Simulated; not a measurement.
**CsHg2: a trial structure relaxed**

Where does CsHg2 go from the start given, fluorite type (Fm-3m, No. 225)?

Computed with an electronic-structure code (DFT PBE, scalar-relativistic, plane waves, PAW, unless a step's input says otherwise).

## Step 1: The structure to begin with

Symmetry: Fm-3m, No. 225, cubic system. The conventional cell has a = 7.737 Å, b = 7.737 Å, c = 7.737 Å, α = 90.00°, β = 90.00°, γ = 90.00°. Cs (site symmetry m-3m) is surrounded by 8 Hg at 3.35 Å. Around Hg (site symmetry -43m) lie 4 Cs at 3.35 Å.

As a file:

```
Cs Hg
1.0
     0.00000    3.86838    3.86838
     3.86838    0.00000    3.86838
     3.86838    3.86838    0.00000
Cs Hg
1 2
Direct
  0.00000 0.00000 0.00000
  0.25000 0.25000 0.25000
  0.75000 0.75000 0.75000
```

## Step 2: Quick check of gap, pressure and forces

The input, input.yaml:

```yaml
crystal:
  lattice:
    - [0.0, 3.868384733, 3.868384733]
    - [3.868384733, 0.0, 3.868384733]
    - [3.868384733, 3.868384733, 0.0]
  atoms:
    - { symbol: Cs, position: [0.0, 0.0, 0.0] }
    - { symbol: Hg, position: [0.25, 0.25, 0.25] }
    - { symbol: Hg, position: [0.75, 0.75, 0.75] }
basis:
  ecutwfc: 420
kpoints:
  mp_grid: { grid: [4, 4, 4] }
hamiltonian:
  xc: pbe
scf:
  occupations: { method: gaussian, width: 0.1 }
  lower_state_search: "off"
output:
  forces: true
  stress: true
  eigenvalues: true
```

Command:

```bash
$ dft run input.yaml --threads 1 --pin off --max-ram 2560MiB --backend cpu --events-out ev --progress --plain --runs-dir out
```

What it wrote, shortened:

```text
[...]
SCF converged after 8 iterations
Free energy (F): -33297.360702 eV
[...]
E sigma→0 (E₀):  -33297.349467 eV
Entropy (-TS):   -0.022471 eV (-7.490 meV/atom)
Fermi energy:    8.593169 eV
[...]
--- Forces (eV/Å), atoms counted from 1 ---
  atom   1  Cs    -0.00000000     0.00000000    -0.00000000
  atom   2  Hg    -0.00000000     0.00000000     0.00000000
  atom   3  Hg     0.00000000     0.00000000     0.00000000
[...]
--- Stress (GPa, compression-positive) ---
        5.301108       0.000000       0.000000
       -0.000000       5.301108       0.000000
       -0.000000      -0.000000       5.301108
  P = ⅓ Tr σ = 5.3011 GPa (53.011 kbar)
--- Band table (eV; the first three rows and the last of 8) ---
[...]
```

Wall time 1.7 s (1 thread of Arm Neoverse V2, shared host); peak memory 0.35 GiB.

The probe gives pressure 5.3 GPa, largest force 0.00 eV/Å, gap on this mesh none (metal). With stress or forces this large, a rough relaxation on a coarse mesh goes ahead of the careful one.

## Step 3: A loose first relaxation

input.yaml, as its differences from that of step 2:

```diff
@@ -22 +22,6 @@
   eigenvalues: true
+relax:
+  adjacent_minimum: "off"
+  f_tol: 0.04
+  max_steps: 70
+  cell: { stress_tol: 0.4 }
```

Command:

```bash
$ dft run input.yaml --threads 1 --pin off --max-ram 2560MiB --backend cpu --events-out ev --progress --plain --runs-dir out
```

What it wrote:

```text
Warning: RAYON_NUM_THREADS=1 ignored (pool sized by the plan → 1); use --threads N
Engine: dft, aarch64-unknown-linux-gnu
Pseudopotentials: kind: paw
Pseudopotential: Cs, paw, valence charge 9, recommended cutoff 420 eV (normal), Cs.paw
Pseudopotential: Hg, paw, valence charge 20, recommended cutoff 420 eV (normal), Hg.paw
Functional definition: PBE
  parameter kappa = 0.804
  parameter beta = 0.06672455060314922
  exchange = pbe_x(kappa = kappa, mu = beta*pi^2/3)
  correlation = pbe_c(beta = beta)
Crystal: 3 atoms, lattice volume = 115.776 Å³
Basis set: ecut = 420 eV, 2229 PW (Γ), exchange–correlation on 80×80×80 points (8 copies of the dense FFT grid, shifted against one another)
Bands: 30, of which v1, the nominal top of the filled ones, is band 25 counted from 1 (24 counted from 0)
Symmetry: 48 space group operations
Space group: Fm-3m (ITA 225), of the structure as read, at distance tolerance 4.9e-5 Å
k-points: 8 of 64
Non-local potential: Cs, projectors of the file, l = 0: 3, l = 1: 2, l = 2: 2, l = 3: 2
Non-local potential: Hg, projectors of the file, l = 0: 3, l = 1: 2, l = 2: 2, l = 3: 1
PAW form: soft (Blöchl's): semilocal exchange-correlation on the pseudo side does not see the compensation charge
PAW one-centre angular grid: Cs, 194 points (default); XC on 64 Gauss nodes
PAW one-centre angular grid: Hg, 590 points (default); XC on 64 Gauss nodes
Initial density: superposition of atomic densities (neutral atoms: chi_scale 0, normalization atom), corrected by the library's trained network
Initial wavefunctions: pseudopotential atomic-orbital guess
Functional: x = pbe(κ = 0.804, μ = 0.2195149727645171), c = pbe(β = 0.06672455060314922)
SCF iter   1: F=—  HF=-33297.356446 eV  |F-HF|=—  |Δ(HF+E_count)|=         —  Δρ=2.33e-3  dr2=1.42e-2  ethr=1.77e-3  ⟨swp⟩=6.2  Hψ=985  notcnv=0
preconditioner: auto → LDOS  [insulator: Δε(μ)=0.190 eV  Ē_g=9.672 eV  σ=0.100 eV  W_gap=0.72  n_scr=26 (ndim 8)  ℏωp=19.2 eV  f_vac=0.128  D(μ)=4.48/eV (n_scr^D=26)  ε∞_Penn≈4.9  β→1.0]
SCF iter   2: F=—  HF=-33297.351720 eV  |F-HF|=—  |Δ(HF+E_count)|=   4.73e-3  Δρ=9.66e-4  dr2=2.65e-3  ethr=2.90e-5  ⟨swp⟩=2.1  Hψ=458  notcnv=0  defer=4
SCF iter   3: F=—  HF=-33297.358994 eV  |F-HF|=—  |Δ(HF+E_count)|=   7.27e-3  Δρ=6.08e-4  dr2=1.01e-3  ethr=5.41e-6  ⟨swp⟩=2.1  Hψ=383  notcnv=0  defer=4
SCF iter   4: F=—  HF=-33297.360565 eV  |F-HF|=—  |Δ(HF+E_count)|=   1.57e-3  Δρ=6.23e-4  dr2=5.18e-4  ethr=2.07e-6  ⟨swp⟩=2.0  Hψ=358  notcnv=0  defer=4
SCF iter   5: F=—  HF=-33297.360659 eV  |F-HF|=—  |Δ(HF+E_count)|=   9.36e-5  Δρ=1.67e-4  dr2=3.05e-5  ethr=1.06e-6  ⟨swp⟩=2.4  Hψ=375  notcnv=0  defer=4
SCF iter   6: F=—  HF=-33297.360697 eV  |F-HF|=—  |Δ(HF+E_count)|=   3.82e-5  Δρ=4.29e-5  dr2=2.86e-6  ethr=6.22e-8  ⟨swp⟩=2.0  Hψ=357  notcnv=0  defer=4
SCF iter   7: F=—  HF=-33297.360702 eV  |F-HF|=—  |Δ(HF+E_count)|=   5.16e-6  Δρ=8.95e-6  dr2=2.07e-7  ethr=5.83e-9  ⟨swp⟩=2.0  Hψ=364  notcnv=0  defer=4
SCF iter   8: F=-33297.360702 eV  HF=-33297.360702 eV  |F-HF|=2.30e-8  |Δ(HF+E_count)|=   8.68e-8  Δρ=2.95e-6  dr2=1.39e-8  ethr=2.04e-10  ⟨swp⟩=8.5  Hψ=1018  notcnv=0
SCF 1 converged in 8 iterations: F = -33297.360702 eV  dr2 = 1.39e-8
relax step   1: F+E_penalty+E_count = -33297.36070247 eV  Δ(F+E_penalty+E_count) = +0.000e0 eV  max|allowed force component| = 2.891e-19 eV/Å  Δτ_max = 0.0000 Å  P = +5.301 GPa  Ω = 115.776 Å³  (8 SCF iters, dr2 threshold 1.00e-7 eV, accepted)
Crystal: 3 atoms, lattice volume = 133.547 Å³
Basis set: ecut = 420 eV, 2637 PW (Γ), exchange–correlation on 80×80×80 points (8 copies of the dense FFT grid, shifted against one another)
Initial density: handed on by an earlier stage of this run
Initial wavefunctions: those handed on with the density
iter 1 solved again at ethr=6.97e-5 eV; its pass at ethr=3.10e-3 eV (dr2=3.42e-2 eV) is discarded
SCF iter   1: F=—  HF=-33297.774518 eV  |F-HF|=—  |Δ(HF+E_count)|=         —  Δρ=3.28e-3  dr2=3.47e-2  ethr=6.97e-5  ⟨swp⟩=1.0  Hψ=1388  notcnv=0
preconditioner: auto → LDOS  [insulator: Δε(μ)=0.211 eV  Ē_g=9.499 eV  σ=0.100 eV  W_gap=0.72  n_scr=26 (ndim 8)  ℏωp=17.9 eV  f_vac=0.135  D(μ)=4.23/eV (n_scr^D=26)  ε∞_Penn≈4.5  β→1.0]
SCF iter   2: F=—  HF=-33297.765340 eV  |F-HF|=—  |Δ(HF+E_count)|=   9.18e-3  Δρ=4.40e-3  dr2=2.54e-2  ethr=6.97e-5  ⟨swp⟩=2.9  Hψ=468  notcnv=0
SCF iter   3: F=—  HF=-33297.760531 eV  |F-HF|=—  |Δ(HF+E_count)|=   4.81e-3  Δρ=8.35e-4  dr2=2.20e-3  ethr=5.18e-5  ⟨swp⟩=2.2  Hψ=458  notcnv=0
SCF iter   4: F=—  HF=-33297.760360 eV  |F-HF|=—  |Δ(HF+E_count)|=   1.71e-4  Δρ=3.00e-4  dr2=2.94e-4  ethr=4.48e-6  ⟨swp⟩=2.1  Hψ=356  notcnv=0
SCF iter   5: F=—  HF=-33297.760488 eV  |F-HF|=—  |Δ(HF+E_count)|=   1.28e-4  Δρ=7.49e-5  dr2=1.10e-5  ethr=6.00e-7  ⟨swp⟩=2.0  Hψ=357  notcnv=0
SCF iter   6: F=—  HF=-33297.760500 eV  |F-HF|=—  |Δ(HF+E_count)|=   1.15e-5  Δρ=1.66e-5  dr2=6.70e-7  ethr=2.25e-8  ⟨swp⟩=2.0  Hψ=410  notcnv=0
SCF iter   7: F=-33297.760501 eV  HF=-33297.760501 eV  |F-HF|=1.23e-7  |Δ(HF+E_count)|=   1.34e-6  Δρ=4.77e-6  dr2=7.20e-8  ethr=6.12e-10  ⟨swp⟩=8.5  Hψ=1126  notcnv=0
SCF 2 converged in 7 iterations: F = -33297.760501 eV  dr2 = 7.20e-8
relax step   2: F+E_penalty+E_count = -33297.76050129 eV  Δ(F+E_penalty+E_count) = -3.998e-1 eV  max|allowed force component| = 2.988e-17 eV/Å  Δτ_max = 0.0000 Å  P = +2.306 GPa  Ω = 133.547 Å³  energy of the carried Pulay correction = -2.254e-3 eV  (7 SCF iters, dr2 threshold 3.00e-7 eV, accepted)
Crystal: 3 atoms, lattice volume = 151.376 Å³
Basis set: ecut = 420 eV, 2891 PW (Γ), exchange–correlation on 80×80×80 points (8 copies of the dense FFT grid, shifted against one another)
iter 1 solved again at ethr=5.83e-5 eV; its pass at ethr=3.10e-3 eV (dr2=2.86e-2 eV) is discarded
SCF iter   1: F=—  HF=-33297.930750 eV  |F-HF|=—  |Δ(HF+E_count)|=         —  Δρ=2.71e-3  dr2=2.91e-2  ethr=5.83e-5  ⟨swp⟩=1.5  Hψ=1409  notcnv=0
preconditioner: auto → LDOS  [insulator: Δε(μ)=0.220 eV  Ē_g=9.282 eV  σ=0.100 eV  W_gap=0.72  n_scr=26 (ndim 8)  ℏωp=16.8 eV  f_vac=0.167  D(μ)=4.12/eV (n_scr^D=26)  ε∞_Penn≈4.3  β→1.0]
SCF iter   2: F=—  HF=-33297.921416 eV  |F-HF|=—  |Δ(HF+E_count)|=   9.33e-3  Δρ=3.52e-3  dr2=1.91e-2  ethr=5.83e-5  ⟨swp⟩=3.1  Hψ=539  notcnv=0
SCF iter   3: F=—  HF=-33297.918592 eV  |F-HF|=—  |Δ(HF+E_count)|=   2.82e-3  Δρ=8.86e-4  dr2=2.43e-3  ethr=3.89e-5  ⟨swp⟩=2.5  Hψ=491  notcnv=0
SCF iter   4: F=—  HF=-33297.918272 eV  |F-HF|=—  |Δ(HF+E_count)|=   3.21e-4  Δρ=2.56e-4  dr2=2.96e-4  ethr=4.95e-6  ⟨swp⟩=2.0  Hψ=376  notcnv=0
SCF iter   5: F=—  HF=-33297.918386 eV  |F-HF|=—  |Δ(HF+E_count)|=   1.14e-4  Δρ=5.88e-5  dr2=1.02e-5  ethr=6.04e-7  ⟨swp⟩=2.0  Hψ=399  notcnv=0
SCF iter   6: F=—  HF=-33297.918397 eV  |F-HF|=—  |Δ(HF+E_count)|=   1.15e-5  Δρ=1.21e-5  dr2=5.83e-7  ethr=2.08e-8  ⟨swp⟩=2.0  Hψ=374  notcnv=0
SCF iter   7: F=-33297.918398 eV  HF=-33297.918398 eV  |F-HF|=1.22e-7  |Δ(HF+E_count)|=   9.86e-7  Δρ=4.44e-6  dr2=7.86e-8  ethr=6.12e-10  ⟨swp⟩=8.1  Hψ=1079  notcnv=0
SCF 3 converged in 7 iterations: F = -33297.918398 eV  dr2 = 7.86e-8
relax step   3: F+E_penalty+E_count = -33297.91839814 eV  Δ(F+E_penalty+E_count) = -1.579e-1 eV  max|allowed force component| = 2.236e-17 eV/Å  Δτ_max = 0.0000 Å  P = +0.692 GPa  Ω = 151.376 Å³  energy of the carried Pulay correction = -4.217e-3 eV  (7 SCF iters, dr2 threshold 3.00e-7 eV, accepted)
Crystal: 3 atoms, lattice volume = 160.546 Å³
Basis set: ecut = 420 eV, 3119 PW (Γ), exchange–correlation on 80×80×80 points (8 copies of the dense FFT grid, shifted against one another)
iter 1 solved again at ethr=1.13e-5 eV; its pass at ethr=3.10e-3 eV (dr2=5.54e-3 eV) is discarded
SCF iter   1: F=—  HF=-33297.940989 eV  |F-HF|=—  |Δ(HF+E_count)|=         —  Δρ=1.25e-3  dr2=6.50e-3  ethr=1.13e-5  ⟨swp⟩=2.0  Hψ=1371  notcnv=0
preconditioner: auto → LDOS  [insulator: Δε(μ)=0.223 eV  Ē_g=9.154 eV  σ=0.100 eV  W_gap=0.72  n_scr=26 (ndim 8)  ℏωp=16.3 eV  f_vac=0.184  D(μ)=4.10/eV (n_scr^D=26)  ε∞_Penn≈4.2  β→1.0]
SCF iter   2: F=—  HF=-33297.938664 eV  |F-HF|=—  |Δ(HF+E_count)|=   2.33e-3  Δρ=1.48e-3  dr2=3.66e-3  ethr=1.13e-5  ⟨swp⟩=2.8  Hψ=454  notcnv=0
SCF iter   3: F=—  HF=-33297.938267 eV  |F-HF|=—  |Δ(HF+E_count)|=   3.98e-4  Δρ=4.61e-4  dr2=6.14e-4  ethr=7.47e-6  ⟨swp⟩=2.2  Hψ=463  notcnv=0
SCF iter   4: F=—  HF=-33297.938157 eV  |F-HF|=—  |Δ(HF+E_count)|=   1.10e-4  Δρ=1.23e-4  dr2=7.91e-5  ethr=1.25e-6  ⟨swp⟩=2.0  Hψ=379  notcnv=0
SCF iter   5: F=—  HF=-33297.938203 eV  |F-HF|=—  |Δ(HF+E_count)|=   4.58e-5  Δρ=3.03e-5  dr2=3.12e-6  ethr=1.61e-7  ⟨swp⟩=2.0  Hψ=364  notcnv=0
SCF iter   6: F=-33297.938206 eV  HF=-33297.938206 eV  |F-HF|=2.21e-7  |Δ(HF+E_count)|=   2.45e-6  Δρ=5.57e-6  dr2=1.36e-7  ethr=6.12e-10  ⟨swp⟩=6.5  Hψ=1298  notcnv=0
SCF 4 converged in 6 iterations: F = -33297.938206 eV  dr2 = 1.36e-7
relax step   4: F+E_penalty+E_count = -33297.93820574 eV  Δ(F+E_penalty+E_count) = -1.981e-2 eV  max|allowed force component| = 1.658e-17 eV/Å  Δτ_max = 0.0000 Å  P = +0.038 GPa  Ω = 160.546 Å³  energy of the carried Pulay correction = -5.129e-3 eV  (6 SCF iters, dr2 threshold 3.00e-7 eV, accepted)
Basis set: ecut = 420 eV, 3119 PW (Γ), exchange–correlation on 90×90×90 points (8 copies of the dense FFT grid, shifted against one another)
Initial wavefunctions: pseudopotential atomic-orbital guess (no wavefunctions were taken with the density)
iter 1 solved again at ethr=8.07e-7 eV; its pass at ethr=3.10e-3 eV (dr2=3.95e-4 eV) is discarded
SCF iter   1: F=—  HF=-33297.888074 eV  |F-HF|=—  |Δ(HF+E_count)|=         —  Δρ=1.27e-3  dr2=3.58e-4  ethr=8.07e-7  ⟨swp⟩=3.0  Hψ=1596  notcnv=0
preconditioner: auto → LDOS  [insulator: Δε(μ)=0.219 eV  Ē_g=9.127 eV  σ=0.100 eV  W_gap=0.72  n_scr=26 (ndim 8)  ℏωp=16.3 eV  f_vac=0.183  D(μ)=4.10/eV (n_scr^D=26)  ε∞_Penn≈4.2  β→1.0]
SCF iter   2: F=—  HF=-33297.959027 eV  |F-HF|=—  |Δ(HF+E_count)|=   7.10e-2  Δρ=5.77e-4  dr2=6.26e-4  ethr=7.30e-7  ⟨swp⟩=3.1  Hψ=464  notcnv=0
SCF iter   3: F=—  HF=-33297.957829 eV  |F-HF|=—  |Δ(HF+E_count)|=   1.20e-3  Δρ=1.53e-4  dr2=2.43e-5  ethr=7.30e-7  ⟨swp⟩=2.6  Hψ=420  notcnv=0
SCF iter   4: F=—  HF=-33297.958783 eV  |F-HF|=—  |Δ(HF+E_count)|=   9.54e-4  Δρ=4.16e-5  dr2=4.99e-6  ethr=4.97e-8  ⟨swp⟩=2.1  Hψ=345  notcnv=0
SCF iter   5: F=—  HF=-33297.958826 eV  |F-HF|=—  |Δ(HF+E_count)|=   4.33e-5  Δρ=1.43e-5  dr2=1.32e-6  ethr=1.02e-8  ⟨swp⟩=2.0  Hψ=261  notcnv=0
SCF iter   6: F=—  HF=-33297.958903 eV  |F-HF|=—  |Δ(HF+E_count)|=   7.73e-5  Δρ=3.61e-6  dr2=8.07e-8  ethr=2.69e-9  ⟨swp⟩=2.0  Hψ=363  notcnv=0
SCF iter   7: F=—  HF=-33297.958903 eV  |F-HF|=—  |Δ(HF+E_count)|=   6.25e-8  Δρ=1.12e-6  dr2=4.54e-9  ethr=1.65e-10  ⟨swp⟩=2.0  Hψ=372  notcnv=0
SCF iter   8: F=-33297.958903 eV  HF=-33297.958903 eV  |F-HF|=4.44e-10  |Δ(HF+E_count)|=   3.74e-9  Δρ=4.04e-7  dr2=5.72e-10  ethr=3.92e-12  ⟨swp⟩=5.6  Hψ=851  notcnv=0
SCF 5 converged in 8 iterations: F = -33297.958903 eV  dr2 = 5.72e-10
relax step   5: F+E_penalty+E_count = -33297.95890340 eV  Δ(F+E_penalty+E_count) = -2.070e-2 eV  max|allowed force component| = 1.561e-17 eV/Å  Δτ_max = 0.0000 Å  P = +0.363 GPa  Ω = 160.546 Å³  stress off target by 3.63e-1 GPa  SCF on the basis re-selected at this cell (its energy is not comparable with the rows above)  (8 SCF iters)
basis re-selected at this cell: Δ(F+E_penalty+E_count) = -2.070e-2 eV, ΔP = +0.326 GPa vs the last step (what re-selecting the basis moved, of the pressure what is left beyond the Pulay correction that the steps carried, after the strain that the cell walked since its last selection, with what the two solves' SCF thresholds leave and, on support functions, any second-order correction that the steps lacked; it is no measure of the basis error at this ecutwfc). The dense FFT grid was sized anew with the basis: this SCF ran on 45×45×45 points, the steps before it on 40×40×40, so part of this shift can come from that change (see relax.cell in the input reference). This SCF's stress stands 3.63e-1 GPa from its target on what of the cell is left free (relax.cell.stress_tol is 4.00e-1 GPa) and its largest allowed force component is 1.56e-17 eV/Å (relax.f_tol is 4.00e-2 eV/Å): within both
SCF converged after 8 iterations
Free energy (F): -33297.958903 eV
Harris-Foulkes:  -33297.958903 eV  (|F-HF|=4.44e-10)
Internal energy: -33297.938416 eV  (E = F + TS)
E sigma→0 (E₀):  -33297.948660 eV
Entropy (-TS):   -0.020488 eV (-6.829 meV/atom)
Fermi energy:    5.621615 eV
--- Per-component energies (eV) ---
  E_band       = -1218.804044
  E_kinetic    = 1353.048411
  E_local      = -8159.612347  (includes V_loc(G=0)·N_el)
  E_nonlocal   = 175.266901
  E_hartree    = 3486.699940
  E_xc         = -614.390746
  E_vxc        = -649.495455  (∫ρ·V_xc dr)
  E_paw        = -24958.751154  (= ΣΔE_a)
  E_vpaw       = -911.411604  (= ΣTr[D̂ρ^β])
  E_aug_tail   = 0.001849  (compensation charges beyond the density's cutoff)
  E_ewald      = -4580.201271
  E_smearing   = -0.020488  (= −TS)
  E_closure    = -0.000000  (closes the sum)
  Σ components = -33297.958903   (vs F -33297.958903, Δ=0.00e0)
--- Forces (eV/Å), atoms counted from 1 ---
  atom   1  Cs     0.00000000    -0.00000000    -0.00000000
  atom   2  Hg    -0.00000000    -0.00000000    -0.00000000
  atom   3  Hg     0.00000000     0.00000000     0.00000000
  max |Σ_I F_I| component: 4.21e-30 eV/Å
--- Stress (GPa, compression-positive) ---
        0.363487      -0.000000       0.000000
       -0.000000       0.363487      -0.000000
        0.000000      -0.000000       0.363487
  P = ⅓ Tr σ = 0.3635 GPa (3.635 kbar)
--- Band table (eV; the first three rows and the last of 8) ---
  k-point 0: bands = ["-109.7300", "-109.7300", "-58.1758", "-58.1758", "-58.1758", "-58.1756", "-58.1756", "-58.1756", "-17.4065", "-4.3322", "-4.3322", "-4.3322", "-1.7275", "-1.7275", "-1.5607", "-1.5607", "-1.5607", "-1.5530", "-1.5530", "-1.5530", "-1.4675", "-1.4675", "0.1314", "2.4894", "6.0808", "6.0808", "6.0808", "9.2923", "9.2923", "9.3556"]
  k-point 1: bands = ["-109.7300", "-109.7300", "-58.1758", "-58.1758", "-58.1758", "-58.1757", "-58.1757", "-58.1757", "-17.4055", "-4.3677", "-4.3308", "-4.3308", "-1.6899", "-1.6899", "-1.6245", "-1.5952", "-1.5952", "-1.5470", "-1.5338", "-1.5338", "-1.5062", "-1.5062", "0.5220", "2.0133", "6.3580", "6.3580", "6.8413", "8.0964", "8.2283", "8.2283"]
  k-point 2: bands = ["-109.7300", "-109.7300", "-58.1757", "-58.1757", "-58.1757", "-58.1757", "-58.1757", "-58.1757", "-17.4044", "-4.4002", "-4.3294", "-4.3294", "-1.6178", "-1.6178", "-1.6132", "-1.6115", "-1.6026", "-1.6026", "-1.5973", "-1.5973", "-1.5231", "-1.5231", "1.0470", "1.5532", "6.6245", "6.6245", "7.1409", "7.3075", "8.0992", "8.0992"]
  k-point 7: bands = ["-109.7300", "-109.7300", "-58.1758", "-58.1758", "-58.1757", "-58.1757", "-58.1756", "-58.1756", "-17.4037", "-4.3755", "-4.3755", "-4.3291", "-1.6723", "-1.6723", "-1.6384", "-1.6016", "-1.5923", "-1.5923", "-1.5901", "-1.5768", "-1.5185", "-1.5185", "1.4940", "1.4940", "5.4851", "5.5133", "7.5751", "7.5751", "8.8303", "9.5376"]
--- Relaxed structure (4 steps of the walk, 4 accepted, 1 SCFs on fresh bases) ---
  F+E_penalty+E_count = -33297.95890340 eV   max|allowed force component| = 1.561e-17 eV/Å   (the final SCF, on the basis selected at the relaxed cell)
  cell:  # Å, volume = 160.5460 Å³
    - [2.003118130432079e-33, 4.313764763962656, 4.313764763962656]
    - [4.313764763962656, 1.5859345452387524e-33, 4.313764763962656]
    - [4.313764763962656, 4.313764763962656, 4.808757356045213e-34]
  atoms:
    - { symbol: Cs, position: [2.9776768727080535e-35, -1.313375909457152e-34, 1.2546002846838141e-34] }
    - { symbol: Hg, position: [0.25, 0.25, 0.25] }
    - { symbol: Hg, position: [0.7500000000000001, 0.7500000000000001, 0.7500000000000001] }
```

Wall time 9.6 s (1 thread of Arm Neoverse V2, shared host); peak memory 0.41 GiB.

Step by step:

```
step  energy from step 1 (eV/cell)  largest force component (eV/Å)  pressure (GPa)  volume (Å³)
   1                        0.0000                          0.0000            5.30       115.78
   2                       -0.3998                          0.0000            2.31       133.55
   3                       -0.5577                          0.0000            0.69       151.38
   4                       -0.5775                          0.0000            0.04       160.55
   5                       -0.5982                          0.0000            0.36       160.55
```

Step 1 is the start. Step 5 repeats the geometry before it on a plane-wave basis chosen anew for that cell, so its energy need not be comparable with the rows above.

Lengths and angles in the start's conventional setting:

|  | before | after | change |
| --- | --- | --- | --- |
| a (Å) | 7.737 | 8.628 | +11.5 % |
| b (Å) | 7.737 | 8.628 | +11.5 % |
| c (Å) | 7.737 | 8.628 | +11.5 % |
| volume (Å³/atom) | 38.59 | 53.52 | +38.7 % |
| shortest distance (Å) | 3.350 | 3.736 | +11.5 % |
| space group (0.01 Å) | Fm-3m | Fm-3m | same |

Forces and stress were held to the start's 48 operations: a distortion of lower symmetry was not tested.

(Continued in part 2 of 2.)
